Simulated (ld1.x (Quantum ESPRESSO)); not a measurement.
# O: generating and testing a TM potential

Aim: build the potential from the settings below, then test how well it stands in for the atom: other configurations, scattering, ghost states and the plane-wave cutoff that it needs.

Method: ld1.x (Quantum ESPRESSO) 7.5, PBE, scalar-relativistic.

## 1. Starting point

Typed settings, in words:

* element: oxygen (O, Z = 8)
* type: norm-conserving Troullier–Martins (Kleinman–Bylander form)
* frozen core: [He]
* valence charge: 6
* reference configuration: 2s2 2p4
* partial waves: 2p (bound): rc 1.80 bohr; 3d channel at 0.05 Ry: rc 1.95 bohr; 2s (bound): rc 0.65 bohr
* local potential: the s channel
* core correction: not asked for

The outer shells as boxes (Hund's rule for the drawing; the calculation is spin-unpolarised):

```
[He] core
2s [↑↓]
2p [↑↓][↑ ][↑ ]
```

The nodes and maxima of the atom's own shells, from an earlier all-electron run, set the scale for the radii.

All-electron outer shells of the reference configuration (PBE, scalar-relativistic, ld1.x):

```
shell  level (eV)  outermost node (bohr)  outermost maximum (bohr)
   1s     -514.70                      –                      0.13
   2s      -23.96                   0.28                      0.87
   2p       -9.03                      –                      0.82
```

## 2. Generating the potential

Contents of O.in:

```
 &input
   title='O', zed=8., rel=1, dft='PBE', iswitch=3,
   config='[He] 2s2 2p4 3d-2',
   nld=3, rlderiv=2.15, eminld=-4.0, emaxld=5.0, deld=0.02
 /
 &inputp
   pseudotype=2, tm=.true., lloc=0,
   nlcc=.false.,
   file_pseudopw='O.UPF', file_wfcaegen='ae.wfc', file_wfcncgen='nc.wfc', file_beta='beta', file_chi='chi'
 /
3
2P  2  1   4.00   0.00  1.80  1.80  0.0
3D  3  2  -2.00   0.05  1.95  1.95  0.0
2S  1  0   2.00   0.00  0.65  0.65  0.0
 &test
   configts(1)='2s2 2p4'
 /
```

The run is started by

```bash
$ ld1.x < O.in > O.out
```

What the program wrote to O.out (without the banner and most projector matrices):

```text
     Program LD1 v.7.5
     --------------------------- All-electron run ----------------------------

     O
     scalar relativistic calculation

     atomic number is  8.00
     dft =PBE   lsd =0 sic =0 latt =0  beta=0.20 tr2=1.0E-14
     Exchange-correlation= PBE
                           (   1   4   3   4   0   0   0)
     mesh =1095 r(mesh) =  99.04343 a.u. xmin = -7.00 dx = 0.01250
     1 Ry =  13.60569312 eV, c = 137.03599908

     n l     nl                  e(Ry)          e(Ha)          e(eV)
     1 0     1S 1( 2.00)       -37.8295       -18.9148      -514.6969
     2 0     2S 1( 2.00)        -1.7611        -0.8806       -23.9616
     2 1     2P 1( 4.00)        -0.6637        -0.3319        -9.0308

     final scf error:  9.7E-15 reached in  23 iterations

     Etot =    -150.004152 Ry,     -75.002076 Ha,   -2040.910458 eV

     Ekin =     149.791567 Ry,      74.895784 Ha,    2038.018097 eV
     Encl =    -356.113718 Ry,    -178.056859 Ha,   -4845.173959 eV
     Eh   =      72.868749 Ry,      36.434374 Ha,     991.429835 eV
     Exc  =     -16.550750 Ry,      -8.275375 Ha,    -225.184431 eV

     normalization and overlap integrals

     s(1S/1S) =  1.000000  <r> =   0.1995  <r2> =    0.0538  r(max) =   0.1298
     s(2S/2S) =  1.000000  <r> =   1.1394  <r2> =    1.5805  r(max) =   0.8677
     s(2P/2P) =  1.000000  <r> =   1.2657  <r2> =    2.1375  r(max) =   0.8151

     ------------------------ End of All-electron run ------------------------

     --------------------- Generating NC pseudopotential ---------------------

      Generating local pot.: lloc=0, matching radius rcloc =   0.6500

      Wfc   2P  rcut= 1.814  Using Troullier-Martins method

      Wfc   3D  rcut= 1.955  Using Troullier-Martins method

     ------------------- End of pseudopotential generation -------------------

     [... the all-electron block is printed once more ...]


     Computing logarithmic derivative in   2.14755
     Computing logarithmic derivative in   2.14755
     Computing the partial wave expansion
       no projector for channel:   0
     R is outside the sphere for l=    1 j= 0.00
     R is outside the sphere for l=    2 j= 0.00

     ---------------------- Testing the pseudopotential ----------------------

     O
     scalar relativistic calculation

     atomic number is  8.00   valence charge is  6.00
     dft =PBE   lsd =0 sic =0 latt =0  beta=0.20 tr2=1.0E-14
     mesh =1095 r(mesh) =  99.04343 xmin = -7.00 dx = 0.01250

     n l     nl             e AE (Ry)        e PS (Ry)    De AE-PS (Ry)
     1 0     2S   1( 2.00)       -1.76114       -1.76115        0.00001
     2 1     2P   1( 4.00)       -0.66375       -0.66375        0.00000

     eps = 9.8E-15  iter = 10

     Etot =    -150.004152 Ry,     -75.002076 Ha,   -2040.910458 eV
     Etotps =   -31.039971 Ry,     -15.519985 Ha,    -422.320318 eV

     Ekin =      19.640673 Ry,       9.820337 Ha,     267.224973 eV
     Encl =     -64.624961 Ry,     -32.312480 Ha,    -879.267382 eV
     Ehrt =      26.746596 Ry,      13.373298 Ha,     363.905979 eV
     Ecxc =      -6.418928 Ry,      -3.209464 Ha,     -87.333962 eV
     Epseu=      -6.383352 Ry,      -3.191676 Ha,     -86.849926 eV

     ---------------------- End of pseudopotential test ----------------------
```

Wall time 0.91 s (1 thread of Neoverse-V1, shared host). This counts the later configuration tests of the new file too.

All-electron and pseudo partial waves u(r) = r·R(r), from the program's wave files:

```tsv
r (bohr)	2s AE	2s PS
0.098	-0.4213	0.0990
0.195	-0.2598	0.2032
0.292	0.0538	0.3210
0.390	0.3629	0.4627
0.488	0.6102	0.6274
0.585	0.7839	0.7842
0.682	0.8927	0.8927
0.780	0.9485	0.9485
0.878	0.9630	0.9630
0.975	0.9479	0.9479
1.072	0.9129	0.9129
1.170	0.8645	0.8645
1.268	0.8084	0.8084
1.365	0.7492	0.7492
1.463	0.6886	0.6886
1.560	0.6295	0.6295
1.658	0.5721	0.5721
1.755	0.5183	0.5183
1.852	0.4680	0.4680
1.950	0.4209	0.4209
2.047	0.3781	0.3781
2.145	0.3385	0.3385
2.242	0.3029	0.3029
2.340	0.2704	0.2704
2.438	0.2410	0.2410
2.535	0.2148	0.2148
```

## 3. Configuration tests

Contents of O.test.in:

```
 &input
   title='O', zed=8., rel=1, dft='PBE', iswitch=2,
   config='[He] 2s2 2p4 3d-2'
 /
 &test
   file_pseudo='O.UPF', nconf=8,
   configts(1)='2s2 2p4',
   configts(2)='2s2 2p3',
   configts(3)='2s2 2p2',
   configts(4)='2s2 2p1',
   configts(5)='2s1 2p4',
   configts(6)='2s2 2p3.5',
   configts(7)='2s2 2p4.3',
   configts(8)='2s0 2p6'
 /
```

The run is started by

```bash
$ ld1.x < O.test.in > O.test.out
```

O.test.out, the pseudopotential blocks:

```text
     ---------------------- Testing the pseudopotential ----------------------

     O
     scalar relativistic calculation

     atomic number is  8.00   valence charge is  6.00
     dft =PBE   lsd =0 sic =0 latt =0  beta=0.20 tr2=1.0E-14
     mesh =1095 r(mesh) =  99.04343 xmin = -7.00 dx = 0.01250

     n l     nl             e AE (Ry)        e PS (Ry)    De AE-PS (Ry)
     1 0     2S   1( 2.00)       -1.76114       -1.76115        0.00001
     2 1     2P   1( 4.00)       -0.66375       -0.66375        0.00000

     eps = 2.9E-15  iter =  9

     Etot =    -150.004152 Ry,     -75.002076 Ha,   -2040.910457 eV
     Etotps =   -31.039971 Ry,     -15.519985 Ha,    -422.320316 eV

     Ekin =      19.640673 Ry,       9.820337 Ha,     267.224974 eV
     Encl =     -64.624961 Ry,     -32.312480 Ha,    -879.267381 eV
     Ehrt =      26.746596 Ry,      13.373298 Ha,     363.905978 eV
     Ecxc =      -6.418928 Ry,      -3.209464 Ha,     -87.333962 eV
     Epseu=      -6.383352 Ry,      -3.191676 Ha,     -86.849926 eV

     ---------------------- End of pseudopotential test ----------------------

     ---------------------- Testing the pseudopotential ----------------------

     O
     [...]
     n l     nl             e AE (Ry)        e PS (Ry)    De AE-PS (Ry)
     1 0     2S   1( 2.00)       -2.91523       -2.91750        0.00227
     2 1     2P   1( 3.00)       -1.79705       -1.78815       -0.00890  !

     eps = 3.8E-15  iter = 23

     Etot =    -148.796508 Ry,     -74.398254 Ha,   -2024.479622 eV
     Etotps =   -29.835183 Ry,     -14.917592 Ha,    -405.928347 eV
     dEtot_ae =       1.207644 Ry
     dEtot_ps =       1.204788 Ry,   Delta E=       0.002857 Ry

     [...]
     ---------------------- End of pseudopotential test ----------------------

     ---------------------- Testing the pseudopotential ----------------------

     O
     [...]
     n l     nl             e AE (Ry)        e PS (Ry)    De AE-PS (Ry)
     1 0     2S   1( 2.00)       -4.28836       -4.27971       -0.00866  !
     2 1     2P   1( 2.00)       -3.17823       -3.13108       -0.04715  !

     eps = 8.7E-15  iter = 11

     Etot =    -146.327963 Ry,     -73.163981 Ha,   -1990.893355 eV
     Etotps =   -27.391170 Ry,     -13.695585 Ha,    -372.675852 eV
     dEtot_ae =       3.676189 Ry
     dEtot_ps =       3.648801 Ry,   Delta E=       0.027388 Ry

     [...]
     ---------------------- End of pseudopotential test ----------------------

     ---------------------- Testing the pseudopotential ----------------------

     O
     [...]
     n l     nl             e AE (Ry)        e PS (Ry)    De AE-PS (Ry)
     1 0     2S   1( 2.00)       -5.84242       -5.79433       -0.04809  !
     2 1     2P   1( 1.00)       -4.77428       -4.63618       -0.13811  !

     eps = 1.5E-15  iter = 13

     Etot =    -142.368669 Ry,     -71.184335 Ha,   -1937.024424 eV
     Etotps =   -23.518983 Ry,     -11.759492 Ha,    -319.992067 eV
     dEtot_ae =       7.635483 Ry
     dEtot_ps =       7.520988 Ry,   Delta E=       0.114495 Ry

     [...]
     ---------------------- End of pseudopotential test ----------------------

     ---------------------- Testing the pseudopotential ----------------------

     O
     [...]
     n l     nl             e AE (Ry)        e PS (Ry)    De AE-PS (Ry)
     1 0     2S   1( 1.00)       -2.92540       -2.94191        0.01651  !
     2 1     2P   1( 4.00)       -1.80506       -1.81269        0.00763  !

     eps = 7.4E-15  iter = 14

     Etot =    -147.677224 Ry,     -73.838612 Ha,   -2009.250990 eV
     Etotps =   -28.706000 Ry,     -14.353000 Ha,    -390.565022 eV
     dEtot_ae =       2.326928 Ry
     dEtot_ps =       2.333971 Ry,   Delta E=      -0.007043 Ry

     [...]
     ---------------------- End of pseudopotential test ----------------------

     ---------------------- Testing the pseudopotential ----------------------

     O
     [...]
     n l     nl             e AE (Ry)        e PS (Ry)    De AE-PS (Ry)
     1 0     2S   1( 2.00)       -2.30727       -2.30918        0.00191
     2 1     2P   1( 3.50)       -1.19639       -1.19423       -0.00216

     eps = 6.5E-15  iter = 14

     Etot =    -149.542165 Ry,     -74.771082 Ha,   -2034.624804 eV
     Etotps =   -30.578358 Ry,     -15.289179 Ha,    -416.039750 eV
     dEtot_ae =       0.461987 Ry
     dEtot_ps =       0.461613 Ry,   Delta E=       0.000374 Ry

     [...]
     ---------------------- End of pseudopotential test ----------------------

     ---------------------- Testing the pseudopotential ----------------------

     O
     [...]
     n l     nl             e AE (Ry)        e PS (Ry)    De AE-PS (Ry)
     1 0     2S   1( 2.00)       -1.46858       -1.46735       -0.00123
     2 1     2P   1( 4.30)       -0.38148       -0.38158        0.00010

     eps = 6.7E-15  iter = 15

     Etot =    -150.160161 Ry,     -75.080080 Ha,   -2043.033064 eV
     Etotps =   -31.196021 Ry,     -15.598011 Ha,    -424.443493 eV
     dEtot_ae =      -0.156009 Ry
     dEtot_ps =      -0.156051 Ry,   Delta E=       0.000042 Ry

     [...]
     ---------------------- End of pseudopotential test ----------------------

     ---------------------- Testing the pseudopotential ----------------------

     O
     [...]
     n l     nl             e AE (Ry)        e PS (Ry)    De AE-PS (Ry)
     1 0     2S   1( 0.00)       -1.82640       -1.83556        0.00916  !
     2 1     2P   1( 6.00)       -0.72363       -0.73293        0.00930  !

     eps = 4.0E-15  iter =  9

     Etot =    -147.803835 Ry,     -73.901918 Ha,   -2010.973626 eV
     Etotps =   -28.840244 Ry,     -14.420122 Ha,    -392.391512 eV
     dEtot_ae =       2.200316 Ry
     dEtot_ps =       2.199726 Ry,   Delta E=       0.000590 Ry

     [...]
     ---------------------- End of pseudopotential test ----------------------
```

Excitation and ionisation energies from 2s2 2p4, with the error of the potential.

```tsv
valence configuration	charge	ΔE all-electron (eV)	error AE − PS (meV)
2s2 2p3	+1	16.431	+39
2s2 2p2	+2	50.017	+373
2s2 2p1	+3	103.886	+1558
2s1 2p4	+1	31.659	-96
2s2 2p3.5	+0.5	6.286	+5.1
2s2 2p4.3	-0.3	-2.123	+0.6
2s0 2p6	0	29.937	+8.0
```

## 4. Logarithmic derivatives

Taken from the files of the generation run. The phase is arctan(r·u′/u) with u = r·R, unwrapped, with energies in Ry. A pole is an energy at which the radial function vanishes at the test radius. The pseudo phase is shifted by a multiple of π to meet the all-electron one at the reference energy. Levels narrower than the energy grid can be missing from the poles. The last column is the largest difference on the grid between −1 and +1 Ry.

```tsv
channel	radius (bohr)	reference (Ry)	poles AE	poles PS	window around the reference with phases within 0.05 rad (Ry)	largest difference near zero (rad)
s	2.15	-1.76	-1.43	-1.43	the whole range	0.002
p	2.15	-0.66	-0.25	-0.25	below 1.7	0.010
d	2.15	0.05	4.77	4.83	the whole range	0.000
```

Phases (rad) along the scan:

```tsv
E (Ry)	p AE	p PS	d AE	d PS
-4.00	1.330	1.330	1.362	1.362
-3.52	1.311	1.312	1.351	1.351
-3.04	1.287	1.288	1.339	1.339
-2.56	1.254	1.254	1.324	1.324
-2.08	1.201	1.202	1.307	1.307
-1.60	1.099	1.101	1.285	1.285
-1.12	0.757	0.760	1.258	1.258
-0.64	-1.073	-1.073	1.222	1.222
-0.16	-1.617	-1.615	1.171	1.171
0.32	-1.770	-1.765	1.097	1.097
0.80	-1.879	-1.869	0.974	0.974
1.28	-2.004	-1.983	0.743	0.743
1.76	-2.202	-2.151	0.246	0.249
2.24	-2.599	-2.462	-0.530	-0.524
2.72	-3.352	-3.076	-1.041	-1.036
3.20	-3.997	-3.786	-1.282	-1.278
3.68	-4.301	-4.180	-1.413	-1.408
4.16	-4.454	-4.374	-1.496	-1.491
4.64	-4.545	-4.485	-1.556	-1.551
```

## 5. Plane-wave convergence, by spherical Bessel functions

A separate test, outside the generator: the pseudo-atom's Hamiltonian at the reference potential is diagonalised in spherical Bessel functions j_l(qr) that vanish at 20 bohr, with q² up to the cutoff.

All-electron valence levels (Ry): 2p -0.6637, 2s -1.7611. The lowest levels of each channel (Ry) by cutoff; the last column sums, over occupied levels, occupation times the distance from the level at 400 Ry. A positive value at high cutoff is not a bound level.

```tsv
cutoff (Ry)	p #1	d #1	s #1	f #1	Σ f·Δε (mRy)
8	-0.0774	0.0792	-1.5646	0.1206	2738.4
25	-0.5643	0.0792	-1.6212	0.1206	677.5
50	-0.6634	0.0792	-1.7355	0.1206	52.7
100	-0.6637	0.0792	-1.7522	0.1206	17.8
140	-0.6637	0.0792	-1.7564	0.1206	9.3
180	-0.6637	0.0792	-1.7597	0.1206	2.7
300	-0.6637	0.0792	-1.7607	0.1206	0.8
400	-0.6637	0.0792	-1.7611	0.1206	0.0
```

The sum stays within 10 mRy from 140 Ry and within 1 mRy from 300 Ry. The sum leaves out empty levels, which can need more. Ghost test: no level below the all-electron spectrum of its channel (p, d, s, f tested).

## 6. Results

| quantity | value |
| --- | --- |
| cutoffs for 10 and 1 mRy, occupied levels | 140 Ry and 300 Ry |
| bound ghosts | none found |
| largest test error (AE − PS) | +1558 meV, for 2s2 2p1 |
| largest phase difference near zero energy, channels read | 0.010 rad |

In words: The worst unpolarised test, 2s2 2p1, is off by 1558 meV on 103.9 eV; by total energies transferability rates as poor. That test lies far up in energy; among those under 40 eV, nearer to bonding, the largest error is 96 meV. It counts as very hard, with 140 Ry needed at the looser tolerance. The slowest occupied level is 2s: taken alone it needs 200 Ry to come within 1 mRy, against 45 Ry for 2p. It is free of bound ghosts as far as tested. Near zero energy the phases of the channels with partial waves agree within 0.010 rad. These are tests on the free atom; a crystal test is still owed.
